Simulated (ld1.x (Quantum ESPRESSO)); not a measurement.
# Pb: generating and testing an ultrasoft potential

Do these settings give a usable potential? It is generated, then checked for transferability, scattering, ghosts and hardness.

The numbers are computed with ld1.x (Quantum ESPRESSO) 7.5 (PBE, scalar-relativistic, spin-unpolarised reference atom).

## (1) The design

Typed settings, in words:

```json
{
  "element": "lead (Pb, Z = 82)",
  "type": "ultrasoft",
  "frozen core": "[Kr] 4d10 4f14",
  "valence charge": "22",
  "reference configuration": "5s2 5p6 5d10 6s2 6p2",
  "partial waves": "5s (bound): rcut 1.50, rcutus 1.65 bohr; 6s (bound): rcut 1.50, rcutus 1.65 bohr; 5p (bound): rcut 1.50, rcutus 1.70 bohr; 6p (bound): rcut 1.50, rcutus 1.70 bohr; 5d (bound): rcut 1.00, rcutus 1.30 bohr; 5d channel at -1.05 Ry: rcut 1.00, rcutus 1.30 bohr",
  "local potential": "all-electron potential smoothed inside 1.15 bohr (lloc = -1)",
  "core correction": "Bessel-smoothed model core, default radius (core density twice the valence density)",
  "augmentation charge": "PSQ, inside the norm-conserving radii"
}
```

The nodes and maxima of the atom's own shells, from an earlier all-electron run, set the scale for the radii.

All-electron outer shells of the reference configuration (PBE, scalar-relativistic, ld1.x):

```csv
shell,level (eV),outermost node (bohr),outermost maximum (bohr)
4d,-402.09,0.19,0.39
5s,-144.16,0.45,0.79
4f,-132.89,–,0.35
5p,-85.83,0.49,0.88
5d,-21.18,0.52,1.07
6s,-12.04,1.01,1.95
6p,-3.50,1.18,2.67
```

## (2) Generating the potential

File Pb.in:

```
 &input
   title='Pb', zed=82., rel=1, dft='PBE', iswitch=3,
   config='[Xe] 4f14 5d10 6s2 6p2',
   nld=3, rlderiv=1.85, eminld=-13.0, emaxld=5.0, deld=0.04
 /
 &inputp
   pseudotype=3, tm=.true., lloc=-1, rcloc=1.15,
   nlcc=.true., new_core_ps=.true.,
   which_augfun='PSQ', rmatch_augfun_nc=.true.,
   file_pseudopw='Pb.UPF', file_wfcaegen='ae.wfc', file_wfcncgen='nc.wfc', file_beta='beta', file_chi='chi', file_wfcusgen='us.wfc'
 /
6
5S  1  0   2.00   0.00  1.50  1.65  0.0
6S  2  0   2.00   0.00  1.50  1.65  0.0
5P  2  1   6.00   0.00  1.50  1.70  0.0
6P  3  1   2.00   0.00  1.50  1.70  0.0
5D  3  2  10.00   0.00  1.00  1.30  0.0
5D  3  2   0.00  -1.05  1.00  1.30  0.0
 &test
   configts(1)='5s2 5p6 5d10 6s2 6p2'
 /
```

On the command line:

```bash
$ ld1.x < Pb.in > Pb.out
```

The output, Pb.out (without the banner and most projector matrices):

```text
     Program LD1 v.7.5
     --------------------------- All-electron run ----------------------------

     Pb
     scalar relativistic calculation

     atomic number is 82.00
     dft =PBE   lsd =0 sic =0 latt =0  beta=0.20 tr2=1.0E-14
     Exchange-correlation= PBE
                           (   1   4   3   4   0   0   0)
     mesh =1281 r(mesh) =  98.81810 a.u. xmin = -7.00 dx = 0.01250
     1 Ry =  13.60569312 eV, c = 137.03599908

     n l     nl                  e(Ry)          e(Ha)          e(eV)
     1 0     1S 1( 2.00)     -6478.0679     -3239.0339    -88138.6038
     2 0     2S 1( 2.00)     -1158.6573      -579.3286    -15764.3356
     2 1     2P 1( 6.00)      -993.6451      -496.8225    -13519.2297
     3 0     3S 1( 2.00)      -278.1385      -139.0693     -3784.2672
     3 1     3P 1( 6.00)      -230.8358      -115.4179     -3140.6813
     4 0     4S 1( 2.00)       -62.9731       -31.4865      -856.7923
     4 1     4P 1( 6.00)       -47.4752       -23.7376      -645.9325
     3 2     3D 1(10.00)      -182.6494       -91.3247     -2485.0723
     5 0     5S 1( 2.00)       -10.5956        -5.2978      -144.1611
     5 1     5P 1( 6.00)        -6.3087        -3.1544       -85.8346
     4 2     4D 1(10.00)       -29.5533       -14.7766      -402.0927
     4 3     4F 1(14.00)        -9.7674        -4.8837      -132.8923
     5 2     5D 1(10.00)        -1.5565        -0.7782       -21.1771
     6 0     6S 1( 2.00)        -0.8849        -0.4425       -12.0398
     6 1     6P 1( 2.00)        -0.2571        -0.1285        -3.4974

     final scf error:  3.7E-15 reached in  31 iterations

     Etot =  -41763.824751 Ry,  -20881.912375 Ha, -568225.783203 eV

     Ekin =   47222.243069 Ry,   23611.121535 Ha,  642491.347777 eV
     Encl = -104292.783425 Ry,  -52146.391713 Ha,-1418975.606225 eV
     Eh   =   16079.498780 Ry,    8039.749390 Ha,  218772.725967 eV
     Exc  =    -772.783175 Ry,    -386.391587 Ha,  -10514.250723 eV

     normalization and overlap integrals

     s(1S/1S) =  1.000000  <r> =   0.0160  <r2> =    0.0004  r(max) =   0.0099
     s(2S/2S) =  1.000000  <r> =   0.0676  <r2> =    0.0054  r(max) =   0.0575
     s(2P/2P) =  1.000000  <r> =   0.0614  <r2> =    0.0046  r(max) =   0.0476
     s(3S/3S) =  1.000000  <r> =   0.1745  <r2> =    0.0348  r(max) =   0.1601
     s(3P/3P) =  1.000000  <r> =   0.1765  <r2> =    0.0361  r(max) =   0.1622
     s(4S/4S) =  1.000000  <r> =   0.3842  <r2> =    0.1665  r(max) =   0.3609
     s(4P/4P) =  1.000000  <r> =   0.4100  <r2> =    0.1909  r(max) =   0.3842
     s(3D/3D) =  1.000000  <r> =   0.1599  <r2> =    0.0299  r(max) =   0.1311
     s(5S/5S) =  1.000000  <r> =   0.8534  <r2> =    0.8160  r(max) =   0.7932
     s(5P/5P) =  1.000000  <r> =   0.9771  <r2> =    1.0769  r(max) =   0.8766
     s(4D/4D) =  1.000000  <r> =   0.4310  <r2> =    0.2143  r(max) =   0.3890
     s(4F/4F) =  1.000000  <r> =   0.4539  <r2> =    0.2467  r(max) =   0.3520
     s(5D/5D) =  1.000000  <r> =   1.3050  <r2> =    1.9863  r(max) =   1.0707
     s(6S/6S) =  1.000000  <r> =   2.3105  <r2> =    6.0709  r(max) =   1.9509
     s(6P/6P) =  1.000000  <r> =   3.3779  <r2> =   13.3649  r(max) =   2.6665

     ------------------------ End of All-electron run ------------------------

     --------------------- Generating US pseudopotential ---------------------

      Generating local potential from pseudized AE potential:
      Matching radius rcloc =   1.1500

      Local pseudo, rcloc= 1.154 Estimated cut-off energy=    18.91 Ry

      Computing core charge for nlcc:

       r > 0.67 : true rho core
      Core charge pseudized with two Bessel functions
      Integrated core pseudo-charge :  34.32
      Wfc-us  5S rcutus= 1.638  Estimated cut-off energy=    21.86 Ry
      Wfc-us  6S rcutus= 1.638  Estimated cut-off energy=    44.40 Ry
      Wfc-us  5P rcutus= 1.679  Estimated cut-off energy=    31.17 Ry
      Wfc-us  6P rcutus= 1.679  Estimated cut-off energy=    57.98 Ry
      Wfc-us  5D rcutus= 1.308  Estimated cut-off energy=    66.86 Ry
      Wfc-us  5D rcutus= 1.308  Estimated cut-off energy=    68.09 Ry

     Q pseudized with Bessel functions
     Expected ecutrho=     387.8632 due to l1=  2   l2=  2

     ------------------- End of pseudopotential generation -------------------

     [... the all-electron block is printed once more ...]


     Computing logarithmic derivative in   1.84421
     Computing logarithmic derivative in   1.84421
     Computing the partial wave expansion
     R is outside the sphere for l=    0 j= 0.00
     R is outside the sphere for l=    0 j= 0.00
     R is outside the sphere for l=    1 j= 0.00
     R is outside the sphere for l=    1 j= 0.00
     R is outside the sphere for l=    2 j= 0.00
     R is outside the sphere for l=    2 j= 0.00

     ---------------------- Testing the pseudopotential ----------------------

     Pb
     scalar relativistic calculation

     atomic number is 82.00   valence charge is 22.00
     dft =PBE   lsd =0 sic =0 latt =0  beta=0.20 tr2=1.0E-14
     mesh =1281 r(mesh) =  98.81810 xmin = -7.00 dx = 0.01250

     n l     nl             e AE (Ry)        e PS (Ry)    De AE-PS (Ry)
     1 0     5S   1( 2.00)      -10.59565      -10.59552       -0.00013
     2 1     5P   1( 6.00)       -6.30873       -6.30871       -0.00002
     3 2     5D   1(10.00)       -1.55649       -1.55639       -0.00009
     2 0     6S   1( 2.00)       -0.88491       -0.88500        0.00009
     3 1     6P   1( 2.00)       -0.25706       -0.25700       -0.00005

     eps = 4.0E-15  iter = 10

     Etot =  -41763.824751 Ry,  -20881.912375 Ha, -568225.783203 eV
     Etotps =  -581.267661 Ry,    -290.633831 Ha,   -7908.549422 eV

     Ekin =     135.049124 Ry,      67.524562 Ha,    1837.436943 eV
     Encl =    -916.077767 Ry,    -458.038884 Ha,  -12463.872979 eV
     Ehrt =     335.006669 Ry,     167.503334 Ha,    4557.997927 eV
     Ecxc =    -225.485857 Ry,    -112.742929 Ha,   -3067.891377 eV
     (Ecc =    -175.907509 Ry,     -87.953755 Ha,   -2393.343591 eV)
     Epseu=      90.240170 Ry,      45.120085 Ha,    1227.780063 eV

     ---------------------- End of pseudopotential test ----------------------
```

Wall time 5.9 s (1 thread of AMD EPYC 7R43, shared host). (Generation and the later configuration tests together.)

All-electron and pseudo partial waves u(r) = r·R(r), from the program's wave files:

```tsv
r (bohr)	6s AE	6s PS	5s AE	5s PS
0.085	0.0531	0.3084	0.1524	0.2409
0.170	0.0900	0.5909	0.2762	0.4714
0.255	-0.1984	0.8242	-0.5702	0.6815
0.340	-0.2190	0.9907	-0.6829	0.8629
0.425	-0.0309	1.0799	-0.1918	1.0088
0.510	0.1850	1.0890	0.4273	1.1147
0.595	0.3295	1.0233	0.9132	1.1785
0.680	0.3782	0.8946	1.1970	1.2004
0.765	0.3445	0.7193	1.3030	1.1833
0.850	0.2529	0.5160	1.2816	1.1319
0.935	0.1281	0.3034	1.1830	1.0525
1.020	-0.0103	0.0974	1.0456	0.9526
1.105	-0.1482	-0.0898	0.8962	0.8399
1.190	-0.2769	-0.2509	0.7508	0.7224
1.275	-0.3913	-0.3836	0.6182	0.6070
1.360	-0.4891	-0.4889	0.5023	0.4994
1.445	-0.5698	-0.5710	0.4039	0.4037
1.530	-0.6339	-0.6344	0.3222	0.3223
1.615	-0.6831	-0.6831	0.2551	0.2551
1.700	-0.7186	-0.7186	0.2010	0.2010
1.785	-0.7421	-0.7421	0.1576	0.1576
1.870	-0.7553	-0.7553	0.1232	0.1232
1.955	-0.7599	-0.7599	0.0959	0.0959
2.040	-0.7571	-0.7571	0.0745	0.0745
2.125	-0.7484	-0.7484	0.0577	0.0577
2.210	-0.7348	-0.7348	0.0446	0.0446
```

## (3) Configuration tests

File Pb.test.in:

```
 &input
   title='Pb', zed=82., rel=1, dft='PBE', iswitch=2,
   config='[Xe] 4f14 5d10 6s2 6p2'
 /
 &test
   file_pseudo='Pb.UPF', nconf=8,
   configts(1)='5s2 5p6 5d10 6s2 6p2',
   configts(2)='5s2 5p6 5d10 6s2 6p1',
   configts(3)='5s2 5p6 5d10 6s2 6p0',
   configts(4)='5s2 5p6 5d10 6s1 6p0',
   configts(5)='5s2 5p6 5d10 6s2 6p2.3',
   configts(6)='5s2 5p6 5d10 6s1 6p2',
   configts(7)='5s1 5p6 5d10 6s2 6p2',
   configts(8)='5s2 5p6 5d9 6s2 6p2'
 /
```

On the command line:

```bash
$ ld1.x < Pb.test.in > Pb.test.out
```

Pb.test.out, the pseudopotential blocks, each with the warnings that came before it:

```text
     ---------------------- Testing the pseudopotential ----------------------

     Pb
     scalar relativistic calculation

     atomic number is 82.00   valence charge is 22.00
     dft =PBE   lsd =0 sic =0 latt =0  beta=0.20 tr2=1.0E-14
     mesh =1281 r(mesh) =  98.81810 xmin = -7.00 dx = 0.01250

     n l     nl             e AE (Ry)        e PS (Ry)    De AE-PS (Ry)
     1 0     5S   1( 2.00)      -10.59565      -10.59552       -0.00013
     2 1     5P   1( 6.00)       -6.30873       -6.30871       -0.00002
     3 2     5D   1(10.00)       -1.55649       -1.55639       -0.00009
     2 0     6S   1( 2.00)       -0.88491       -0.88500        0.00009
     3 1     6P   1( 2.00)       -0.25706       -0.25700       -0.00005

     eps = 3.9E-15  iter = 10

     Etot =  -41763.824751 Ry,  -20881.912375 Ha, -568225.783203 eV
     Etotps =  -581.267661 Ry,    -290.633831 Ha,   -7908.549422 eV

     Ekin =     135.049124 Ry,      67.524562 Ha,    1837.436944 eV
     Encl =    -916.077767 Ry,    -458.038884 Ha,  -12463.872979 eV
     Ehrt =     335.006669 Ry,     167.503334 Ha,    4557.997927 eV
     Ecxc =    -225.485857 Ry,    -112.742929 Ha,   -3067.891377 eV
     (Ecc =    -175.907509 Ry,     -87.953755 Ha,   -2393.343591 eV)
     Epseu=      90.240170 Ry,      45.120085 Ha,    1227.780063 eV

     ---------------------- End of pseudopotential test ----------------------

     ---------------------- Testing the pseudopotential ----------------------

     Pb
     [...]
     n l     nl             e AE (Ry)        e PS (Ry)    De AE-PS (Ry)
     1 0     5S   1( 2.00)      -11.16161      -11.15107       -0.01054  !
     2 1     5P   1( 6.00)       -6.87500       -6.86036       -0.01464  !
     3 2     5D   1(10.00)       -2.12059       -2.11874       -0.00185
     2 0     6S   1( 2.00)       -1.41319       -1.40801       -0.00517  !
     3 1     6P   1( 1.00)       -0.72442       -0.72712        0.00271

     eps = 3.3E-15  iter = 13

     Etot =  -41763.341466 Ry,  -20881.670733 Ha, -568219.207783 eV
     Etotps =  -580.783234 Ry,    -290.391617 Ha,   -7901.958453 eV
     dEtot_ae =       0.483284 Ry
     dEtot_ps =       0.484427 Ry,   Delta E=      -0.001143 Ry

     [...]
     ---------------------- End of pseudopotential test ----------------------

     Warning: n=1, l=0 expected 0 nodes, found 1
     ---------------------- Testing the pseudopotential ----------------------

     Pb
     [...]
     n l     nl             e AE (Ry)        e PS (Ry)    De AE-PS (Ry)
     1 0     5S   1( 2.00)      -11.82838      -11.80179       -0.02660  !
     2 1     5P   1( 6.00)       -7.54184       -7.50241       -0.03943  !
     3 2     5D   1(10.00)       -2.78165       -2.77990       -0.00175
     2 0     6S   1( 2.00)       -2.01698       -2.00464       -0.01235  !
     3 1     6P   1( 0.00)       -1.26226       -1.27541        0.01314  !

     eps = 6.9E-15  iter = 14

     Etot =  -41762.353306 Ry,  -20881.176653 Ha, -568205.763175 eV
     Etotps =  -579.787659 Ry,    -289.893830 Ha,   -7888.412969 eV
     dEtot_ae =       1.471445 Ry
     dEtot_ps =       1.480002 Ry,   Delta E=      -0.008557 Ry

     [...]
     ---------------------- End of pseudopotential test ----------------------

     ---------------------- Testing the pseudopotential ----------------------

     Pb
     [...]
     n l     nl             e AE (Ry)        e PS (Ry)    De AE-PS (Ry)
     1 0     5S   1( 2.00)      -12.70221      -12.69972       -0.00249
     2 1     5P   1( 6.00)       -8.41389       -8.40955       -0.00435
     3 2     5D   1(10.00)       -3.63340       -3.63215       -0.00125
     2 0     6S   1( 1.00)       -2.75538       -2.75376       -0.00162
     3 1     6P   1( 0.00)       -1.91770       -1.91940        0.00170

     eps = 9.8E-15  iter = 12

     Etot =  -41759.971226 Ry,  -20879.985613 Ha, -568173.353321 eV
     Etotps =  -577.412784 Ry,    -288.706392 Ha,   -7856.101140 eV
     dEtot_ae =       3.853525 Ry
     dEtot_ps =       3.854878 Ry,   Delta E=      -0.001352 Ry

     [...]
     ---------------------- End of pseudopotential test ----------------------

     ---------------------- Testing the pseudopotential ----------------------

     Pb
     [...]
     n l     nl             e AE (Ry)        e PS (Ry)    De AE-PS (Ry)
     1 0     5S   1( 2.00)      -10.45331      -10.45507        0.00176
     2 1     5P   1( 6.00)       -6.16630       -6.16880        0.00249
     3 2     5D   1(10.00)       -1.41419       -1.41464        0.00045
     2 0     6S   1( 2.00)       -0.74856       -0.74966        0.00110
     3 1     6P   1( 2.30)       -0.13670       -0.13654       -0.00016

     eps = 1.2E-15  iter = 11

     Etot =  -41763.883499 Ry,  -20881.941749 Ha, -568226.582508 eV
     Etotps =  -581.326398 Ry,    -290.663199 Ha,   -7909.348577 eV
     dEtot_ae =      -0.058748 Ry
     dEtot_ps =      -0.058737 Ry,   Delta E=      -0.000011 Ry

     [...]
     ---------------------- End of pseudopotential test ----------------------
```

3 tests gave no usable energy difference (5s2 5p6 5d10 6s1 6p2; 5s1 5p6 5d10 6s2 6p2; 5s2 5p6 5d9 6s2 6p2); the test run stopped with "negative rho".

Excitation and ionisation energies from 5s2 5p6 5d10 6s2 6p2, with the error of the potential. A star marks tests that logged a warning.

| valence configuration | charge | ΔE all-electron (eV) | error AE − PS (meV) |
| --- | --- | --- | --- |
| 5s2 5p6 5d10 6s2 6p1 | +1 | 6.575 | -16 |
| 5s2 5p6 5d10 6s2 6p0 * | +2 | 20.020 | -116 |
| 5s2 5p6 5d10 6s1 6p0 | +3 | 52.430 | -18 |
| 5s2 5p6 5d10 6s2 6p2.3 | -0.3 | -0.799 | -0.1 |

## (4) Does it scatter like the atom?

Taken from the files of the generation run. The phase is arctan(r·u′/u) with u = r·R, unwrapped, with energies in Ry. A pole is an energy at which the radial function vanishes at the test radius. The pseudo phase is shifted by a multiple of π to meet the all-electron one at the reference energy. Levels narrower than the energy grid can be missing from the poles. Left out: p, where the overlap operator is not positive , so their phases aren't trusted. The last column is the largest difference on the grid between −1 and +1 Ry.

| channel | radius (bohr) | reference (Ry) | poles AE | poles PS | window around the reference with phases within 0.05 rad (Ry) | largest difference near zero (rad) |
| --- | --- | --- | --- | --- | --- | --- |
| s | 1.84 | -0.88 | -10.49 | -10.49, 1.25 | below 0.6 | 0.088 |
| d | 1.84 | -1.56 | -0.37 | -0.37 | the whole range | 0.001 |

Phases (rad) along the scan:

```tsv
E (Ry)	s AE	s PS	d AE	d PS
-13.00	1.389	1.389	1.414	1.414
-12.04	1.369	1.369	1.407	1.407
-11.08	1.285	1.285	1.399	1.399
-10.12	-1.693	-1.693	1.389	1.389
-9.16	-1.749	-1.749	1.378	1.378
-8.20	-1.774	-1.775	1.365	1.364
-7.24	-1.798	-1.798	1.347	1.347
-6.28	-1.825	-1.826	1.323	1.323
-5.32	-1.860	-1.861	1.288	1.288
-4.36	-1.910	-1.911	1.230	1.230
-3.40	-1.986	-1.988	1.105	1.105
-2.44	-2.121	-2.123	0.590	0.589
-1.48	-2.413	-2.414	-1.168	-1.168
-0.52	-3.135	-3.137	-1.545	-1.545
0.44	-3.976	-4.010	-1.666	-1.667
1.40	-4.343	-6.733	-1.745	-1.746
2.36	-4.504	-7.593	-1.821	-1.822
3.32	-4.593	-7.702	-1.919	-1.923
4.28	-4.651	-7.766	-2.086	-2.097
```

## (5) Cutoff and ghost test in a Bessel basis

A separate test, outside the generator: the pseudo-atom's Hamiltonian at the reference potential is diagonalised in spherical Bessel functions j_l(qr) that vanish at 20 bohr, with q² up to the cutoff.

No cutoffs are read. The overlap operator is not positive in p (lowest eigenvalue -0.129), so the test is not defined there. The ghost test is not conclusive.

## (6) Outcome

| quantity | value |
| --- | --- |
| cutoffs | not determined |
| bound ghosts | not determined |
| largest test error (AE − PS) | -116 meV, for 5s2 5p6 5d10 6s2 6p0 (this test logged a warning) (3 tests unsolved) |
| largest phase difference near zero energy, channels read | 0.088 rad |
| lowest eigenvalue of the overlap (Bessel basis) | -0.129 (p) |
| density cutoff estimated by the generator | 388 Ry |

What this shows: The overlap operator is not positive definite in p, so a plane-wave run would break down once the basis is large enough. By total energies transferability is poor: the largest error is 116 meV on 20.0 eV, for 5s2 5p6 5d10 6s2 6p0. The test run broke off, so later configurations gave nothing; the verdict rests on few tests. No cutoffs are read. Ghosts could not be judged. Near zero energy the largest phase difference among the channels read is 0.09 rad, in the s channel. The pseudo curves have a pole with no partner nearby in the atom's: s at 1.25 Ry. At positive energy that is a spurious or a displaced resonance. Note that the frozen 4f shell (-133 eV) lies hardly deeper, if at all, than the valence 5s shell (-144 eV).
